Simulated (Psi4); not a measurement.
# GeH3O2F (SMILES [OH][GeH]([OH])[F]) at CAM-B3LYP/def2-SVP

What is the vertical singlet–triplet gap of GeH3O2F at CAM-B3LYP/def2-SVP? 

The results are computed with Psi4 1.11.

2 further runs of the same task are left out: 2 set aside as unsound or not needed. Runs told in other sessions of the task aren't counted.

**1. The structure to begin with**

GeH3O2F has 7 atoms, charge 0, and is taken as a singlet. SMILES: `[OH][GeH]([OH])[F]`. The coordinates come from a PBE0-D4/def2-TZVP relaxation. This is one conformer, not always the lowest.

Bond lengths: O1–Ge2 1.758 Å, Ge2–O3 1.748 Å, Ge2–F4 1.736 Å, O1–H5 0.961 Å, Ge2–H6 1.522 Å, O3–H7 0.961 Å. Angles: O1–Ge2–O3 108.4°, O1–Ge2–F4 104.7°, O3–Ge2–F4 110.1°, O1–Ge2–H6 116.0°, O3–Ge2–H6 108.9°, F4–Ge2–H6 108.5°, Ge2–O1–H5 112.4°, Ge2–O3–H7 112.8°.

**2. A single-point energy at CAM-B3LYP/def2-SVP**

Input file fgeh3o2.xyz:

```xyz
7
FGeH3O2
O     -0.352900     1.140300    -0.859300
Ge    -0.107500    -0.026800     0.432400
O      1.518200    -0.656000     0.307600
F     -1.260300    -1.284500     0.113200
H     -1.209200     1.041800    -1.283900
H     -0.331400     0.485800     1.847500
H      1.804400    -0.768700    -0.603100
```

Input file fgeh3o2.py:

```python
import psi4

psi4.set_memory(2200000000)
psi4.set_num_threads(1)
psi4.set_output_file('run.log', False)

with open('fgeh3o2.xyz') as f:
    atoms = ''.join(f.readlines()[2:])
geom = psi4.geometry('0 1\n' + atoms + 'symmetry c1')

psi4.set_options({
    'basis': 'def2-SVP',
    'puream': True,
    'e_convergence': 1e-09,
    'd_convergence': 1e-08,
    'scf_type': 'pk',
    'dft_radial_points': 99,
    'dft_spherical_points': 590,
})

e_tot, wfn = psi4.energy("CAM-B3LYP", return_wfn=True)
psi4.oeprop(wfn, "LOWDIN_CHARGES", "WIBERG_LOWDIN_INDICES", "MULLIKEN_CHARGES", title="CAM-B3LYP")
print(f'CAM-B3LYP energy: {e_tot:.10f} Eh')
for k, v in sorted(psi4.core.scalar_variables().items()):
    print(f'{k:45s} {v:18.10f}')
```

Launch:

```
$ python fgeh3o2.py
```

run.log, shortened:

```text
[...]
  Running in c1 symmetry.
[...]
  Nuclear repulsion =  327.327915065786726
[...]
  Multiplicity = 1
[...]
  Nalpha       = 30
  Nbeta        = 30
[...]
    Number of basis functions: 89
[...]
   @RKS iter   1: -2327.58023935996698   -2.59037e+00   2.64138e-02 ADIIS/DIIS
[...]
   @RKS iter  12: -2328.77329866005857   -4.09273e-12   4.88232e-09 DIIS
[...]
    Orbital Energies [Eh]
    ---------------------
    Doubly Occupied:
       1A   -398.823034     2A    -49.879062     3A    -44.415928
       4A    -44.415224     5A    -44.414748     6A    -24.732401
       7A    -19.219794     8A    -19.218866     9A     -6.346994
      10A     -4.524440    11A     -4.522669    12A     -4.520347
      13A     -1.359855    14A     -1.353169    15A     -1.346699
      16A     -1.344204    17A     -1.343858    18A     -1.199453
      19A     -1.074640    20A     -1.053285    21A     -0.664017
      22A     -0.577336    23A     -0.548997    24A     -0.505383
      25A     -0.483769    26A     -0.454623    27A     -0.439283
      28A     -0.419439    29A     -0.401132    30A     -0.390003
[...]
  @RKS Final Energy: -2328.77329866005857
   => Energetics <=
    Nuclear Repulsion Energy =            327.3279150657867262
    One-Electron Energy =               -3894.9167301272927944
    Two-Electron Energy =                1321.9486501348651473
    DFT Exchange-Correlation Energy =     -83.1331337334176652
    Empirical Dispersion Energy =           0.0000000000000000
    VV10 Nonlocal Energy =                  0.0000000000000000
    Total Energy =                      -2328.7732986600585718
[...]
 Multipole Moments:
 ------------------------------------------------------------------------------------
     Multipole            Electronic (a.u.)      Nuclear  (a.u.)        Total (a.u.)
 ------------------------------------------------------------------------------------
 L = 1.  Multiply by 2.5417464519 to convert [e a0] to [Debye]
 Dipole X            :         -1.8768960            1.6887256           -0.1881705
 Dipole Y            :         -0.8001770            1.1295519            0.3293749
 Dipole Z            :          2.4279185           -2.7204787           -0.2925602
 Magnitude           :                                                    0.4790485
[...]
  Mulliken Charges: (a.u.)
   Center  Symbol    Alpha    Beta     Spin     Total
       1     O     4.21416  4.21416  0.00000 -0.42832
       2    GE    15.53575 15.53575  0.00000  0.92850
       3     O     4.20688  4.20688  0.00000 -0.41376
       4     F     4.69543  4.69543  0.00000 -0.39085
       5     H     0.40197  0.40197  0.00000  0.19606
       6     H     0.54596  0.54596  0.00000 -0.09191
       7     H     0.39986  0.39986  0.00000  0.20028
   Total alpha = 30.00000, Total beta = 30.00000, Total charge =  0.00000
  Lowdin Charges: (a.u.)
[...]
```

Standard output:

```text
CAM-B3LYP energy: -2328.7732986601 Eh
CURRENT ENERGY                                  -2328.7732986601
CURRENT REFERENCE ENERGY                        -2328.7732986601
DD SOLVATION ENERGY                                 0.0000000000
DFT FUNCTIONAL TOTAL ENERGY                     -2328.7732986601
DFT TOTAL ENERGY                                -2328.7732986601
DFT VV10 ENERGY                                     0.0000000000
DFT XC ENERGY                                     -83.1331337334
GRID ELECTRONS ALPHA                               30.0000000522
GRID ELECTRONS BETA                                30.0000000522
GRID ELECTRONS TOTAL                               60.0000001044
NUCLEAR REPULSION ENERGY                          327.3279150658
ONE-ELECTRON ENERGY                             -3894.9167301273
PCM POLARIZATION ENERGY                             0.0000000000
PE ENERGY                                           0.0000000000
SCF ITERATION ENERGY                            -2328.7732986601
SCF ITERATIONS                                     12.0000000000
SCF TOTAL ENERGY                                -2328.7732986601
TWO-ELECTRON ENERGY                              1321.9486501349
XC GRID RADIAL POINTS                              99.0000000000
XC GRID SPHERICAL POINTS                          590.0000000000
XC GRID TOTAL POINTS                           390019.0000000000
```

It took 17 s on 1 thread of Intel Xeon Platinum 8488C (Sapphire Rapids), shared host; peak memory 1.1 GiB.

**3. The triplet: energy and gradient at UCAM-B3LYP/def2-SVP**

Input file fgeh3o2.py:

```python
import psi4

psi4.set_memory(2200000000)
psi4.set_num_threads(1)
psi4.core.set_output_file('fgeh3o2.out', False)

geom = psi4.geometry("""
0 3
O     -0.352900     1.140300    -0.859300
Ge    -0.107500    -0.026800     0.432400
O      1.518200    -0.656000     0.307600
F     -1.260300    -1.284500     0.113200
H     -1.209200     1.041800    -1.283900
H     -0.331400     0.485800     1.847500
H      1.804400    -0.768700    -0.603100
symmetry c1
no_reorient
no_com
""")

psi4.set_options({
    'reference': 'uks',
    'puream': True,
    'e_convergence': 1e-09,
    'd_convergence': 1e-08,
    'scf_type': 'pk',
    'dft_radial_points': 99,
    'dft_spherical_points': 590,
    'maxiter': 100,
})

E, wfn = psi4.gradient("cam-b3lyp/def2-SVP", return_wfn=True)
psi4.oeprop(wfn, "MULLIKEN_CHARGES", "LOWDIN_CHARGES", "QUADRUPOLE", title="CAM-B3LYP")
print('gradient / Eh bohr^-1')
print(E.np.round(6))
print(f'energy = {wfn.energy():.10f} Eh')
```

Launch:

```
$ python fgeh3o2.py
```

fgeh3o2.out, shortened:

```text
[...]
  Running in c1 symmetry.
[...]
  Nuclear repulsion =  327.327915065786726
[...]
  Multiplicity = 3
[...]
  Nalpha       = 31
  Nbeta        = 29
[...]
    Number of basis functions: 89
[...]
   @UKS iter   1: -2327.18951675956532   -2.19965e+00   2.68302e-02 DIIS/ADIIS
[...]
   @UKS iter  27: -2328.49381480087095   -8.18545e-12   4.52002e-09 DIIS
[...]
   @S^2 Observed:                2.008463961E+00
[...]
  @UKS Final Energy: -2328.49381480087095
   => Energetics <=
    Nuclear Repulsion Energy =            327.3279150657867262
    One-Electron Energy =               -3893.5852750274520986
    Two-Electron Energy =                1320.8489842555964060
    DFT Exchange-Correlation Energy =     -83.0854390948019557
    Empirical Dispersion Energy =           0.0000000000000000
    VV10 Nonlocal Energy =                  0.0000000000000000
    Total Energy =                      -2328.4938148008709504
  UHF NO Occupations:
  HONO-2 :   29  A 1.9973619
  HONO-1 :   30  A 1.0000000
[...]
  -Total Gradient:
     Atom            X                  Y                   Z
    ------   -----------------  -----------------  -----------------
       1       -0.058584938314    -0.084947442446     0.046187290853
       2        0.000243514981     0.054993439642    -0.052361768379
       3       -0.018224921475     0.009324852230    -0.009150004160
       4        0.004647603846     0.015475445185    -0.004857166991
       5        0.074378451844     0.004274016785     0.041996925110
       6       -0.000528786802    -0.001204826476    -0.027464114382
       7       -0.001970947425     0.002131878993     0.005656800609
[...]
  Mulliken Charges: (a.u.)
   Center  Symbol    Alpha    Beta     Spin     Total
       1     O     4.36367  3.52333  0.84035  0.11300
       2    GE    15.90543 15.50544  0.39999  0.58913
       3     O     4.23872  4.12960  0.10912 -0.36832
       4     F     4.70049  4.67018  0.03032 -0.37067
       5     H     0.71239  0.35527  0.35712 -0.06765
       6     H     0.65490  0.41532  0.23958 -0.07022
       7     H     0.42439  0.40087  0.02352  0.17473
   Total alpha = 31.00000, Total beta = 29.00000, Total charge =  0.00000
  Lowdin Charges: (a.u.)
[...]
```

The script printed:

```text
gradient / Eh bohr^-1
[[-0.058585 -0.084947  0.046187]
 [ 0.000244  0.054993 -0.052362]
 [-0.018225  0.009325 -0.00915 ]
 [ 0.004648  0.015475 -0.004857]
 [ 0.074378  0.004274  0.041997]
 [-0.000529 -0.001205 -0.027464]
 [-0.001971  0.002132  0.005657]]
energy = -2328.4938148009 Eh
```

It took 54 s on 1 thread of Intel Xeon Platinum 8488C (Sapphire Rapids), shared host; peak memory 1.2 GiB.

**4. What came out**

Level: CAM-B3LYP/def2-SVP.

| quantity | value |
| --- | --- |
| singlet: total energy | -2328.77330 Eh |
| singlet: dipole moment | 1.22 D |
| singlet: HOMO energy | -10.61 eV |
| singlet: LUMO energy | 1.47 eV |
| singlet: HOMO–LUMO gap | 12.08 eV |
| triplet: total energy | -2328.49381 Eh |
| triplet: dipole moment | 2.01 D |
| triplet: HOMO energy (highest over α and β) | -3.38 eV |
| triplet: ⟨S²⟩ | 2.008 |
| triplet: largest force on an atom | 5.814 eV/Å |
| vertical energy of the triplet above the singlet | 7.605 eV |

At this shape the triplet lies 7.61 eV (734 kJ/mol) above the singlet. Mulliken charges (triplet) run from -0.37 on F4 to +0.59 on Ge2; they depend strongly on the basis.
